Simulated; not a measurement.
Debugging a scan of ordered alloys across composition of Li-V mixtures (the Python package of the program (0.2.0)).

The cells in order, each with its output:

**Cell 1**
```python
from collections import Counter
import warnings

import dft as az
import numpy as np


def bcc(A, a):
    return (
        az.Lattice.bcc(a)
        .space_group(229)
        .atom(A, [0, 0, 0])
        .primitive()
    )
```

**Cell 2**
```python
A_FIRST, A_LAST = 3.51, 3.03
```

**Cell 3**
```python
def solve(name, crystal):
    calc = (
        crystal
        .functional("pbe")
        .basis(16 * az.Ha)
        .kpoints(spacing=0.15)
        .occupations("fermi_dirac", width=0.1)
        .spin("collinear")
        .band_table()
    )
    calc = calc.relax(force_tolerance=0.03, max_steps=30, fix_cell=["shape"])
    return calc.run(threads=1)
```

**Cell 4**
```python
def volume_per_atom(outcome):
    return abs(np.linalg.det(outcome.lattice.cell_ang)) / len(outcome.lattice.sites)
```

**Cell 5**
```python
def counts(outcome):
    return Counter(site.symbol for site in outcome.lattice.sites)

warnings.simplefilter("ignore", az.DeckWarning)
```

**Cell 6**
```python
# ordered cells: the first k mixed sites take the second element
phases = {}
for k in range(2 + 1):
    a = A_FIRST + (A_LAST - A_FIRST) * k / 2
    cell = bcc("Li", a).conventional().resolved()
    sites = [site.position for site in cell.sites if site.symbol == "Li"]
    for position in sites[:k]:
        cell = cell.substitution("V", at=position, replaces="Li")
    phases[f"Li{2 - k}V{k}"] = cell.resolved()
moments = {"V": 1.5}
phases = {name: cell.moments({e: v for e, v in moments.items() if e in cell.species()}) for name, cell in phases.items()}
```

**Cell 7**
```python
done = {name: solve(name, crystal) for name, crystal in phases.items()}
```
Output:
```text
Traceback (most recent call last):
  File "<cell 7>", line 1, in <module>
    done = {name: solve(name, crystal) for name, crystal in phases.items()}
                  ~~~~~^^^^^^^^^^^^^^^
  File "<cell 3>", line 4, in solve
    .functional("pbe")
     ^^^^^^^^^^
AttributeError: 'Crystal' object has no attribute 'functional'
```

Why does it end like this?

The fault: settings are called on the crystal, without .calculation(). The correction:

```diff
--- before
+++ after
@@
     calc = (
-        crystal
+        crystal.calculation()
         .functional("pbe")
```

The cells in order, each with its output:

(earlier cells as before)

In [3]:
```python
def solve(name, crystal):
    calc = (
        crystal.calculation()
        .functional("pbe")
        .basis(16 * az.Ha)
        .kpoints(spacing=0.15)
        .occupations("fermi_dirac", width=0.1)
        .spin("collinear")
        .band_table()
    )
    calc = calc.relax(force_tolerance=0.03, max_steps=30, fix_cell=["shape"])
    return calc.run(threads=1)
```

In [4]:
```python
def volume_per_atom(outcome):
    return abs(np.linalg.det(outcome.lattice.cell_ang)) / len(outcome.lattice.sites)
```

In [5]:
```python
def counts(outcome):
    return Counter(site.symbol for site in outcome.lattice.sites)

warnings.simplefilter("ignore", az.DeckWarning)
```

In [6]:
```python
# ordered cells: the first k mixed sites take the second element
phases = {}
for k in range(2 + 1):
    a = A_FIRST + (A_LAST - A_FIRST) * k / 2
    cell = bcc("Li", a).conventional().resolved()
    sites = [site.position for site in cell.sites if site.symbol == "Li"]
    for position in sites[:k]:
        cell = cell.substitution("V", at=position, replaces="Li")
    phases[f"Li{2 - k}V{k}"] = cell.resolved()
moments = {"V": 1.5}
phases = {name: cell.moments({e: v for e, v in moments.items() if e in cell.species()}) for name, cell in phases.items()}
```

In [7]:
```python
done = {name: solve(name, crystal) for name, crystal in phases.items()}
```
```text
RunWarning: this spin-polarised run has no starting moment large enough to seed its density, so its SCF can try parallel moments of its own, which can die out, and starts no order whose moments cancel. Behind that start scf.lower_state_search: light tries no [...]
RunWarning: the starting moments were not kept: the SCF closed with an absolute magnetisation of 1.2e-5 μB, where they sum to 1.5 μB in size (1 site). That is at most 0.1 of that sum. Measured as dr2_m measures the in/out step, that magnetisation stands [...]
```

In [8]:
```python
# x is the share of the second element on the mixed sites; both end members stand on this same lattice
x = {name: counts(o)["V"] / (counts(o)["Li"] + counts(o)["V"]) for name, o in done.items()}
first, last = min(x, key=x.get), max(x, key=x.get)
energy = {name: o.report["energy_sigma0_ev"] / len(o.lattice.sites) for name, o in done.items()}
volume = {name: volume_per_atom(o) for name, o in done.items()}
rows = []
for name in sorted(done, key=x.get):
    line = lambda table: (1 - x[name]) * table[first] + x[name] * table[last]
    rows.append((name, x[name], 1000 * (energy[name] - line(energy)), volume[name], 100 * (volume[name] / line(volume) - 1)))
print("      cell        x(V)  E_mix (meV/atom)  V (A^3/atom)  excess V (%)")
for row in rows:
    print(f"{str(row[0]):>10}  {row[1]:10.3f}  {row[2]:+16.1f}  {row[3]:12.3f}  {row[4]:+12.2f}")
```
```text
      cell        x(V)  E_mix (meV/atom)  V (A^3/atom)  excess V (%)
     Li2V0       0.000              +0.0        20.238         +0.00
     Li1V1       0.500            +796.8        13.170        -21.88
     Li0V2       1.000              +0.0        13.479         +0.00
```

The SCF didn't keep the moments it started from (some shrank, vanished or turned); what is printed is the state reached. Atoms and volume are relaxed with the cell's shape held, which in cells of lower than cubic symmetry can hide stresses and shift volumes. Warnings are shown shortened and without file and line. These are small ordered cells, with both end members on the same lattice, which need not be their own; they aren't random solutions. Magnetic phases start from parallel moments and may not end in their lowest magnetic state. Differences under 10 to 15 meV an atom lie within the error of mesh and functional. The cells are prototypes set up for this calculation and needn't exist. The script silences the warnings on its input, which a real study should read. It ran for 33 s on 1 thread of AMD EPYC 9R45 96-Core Processor (Zen 5) (shared host), peak memory 0.54 GiB.
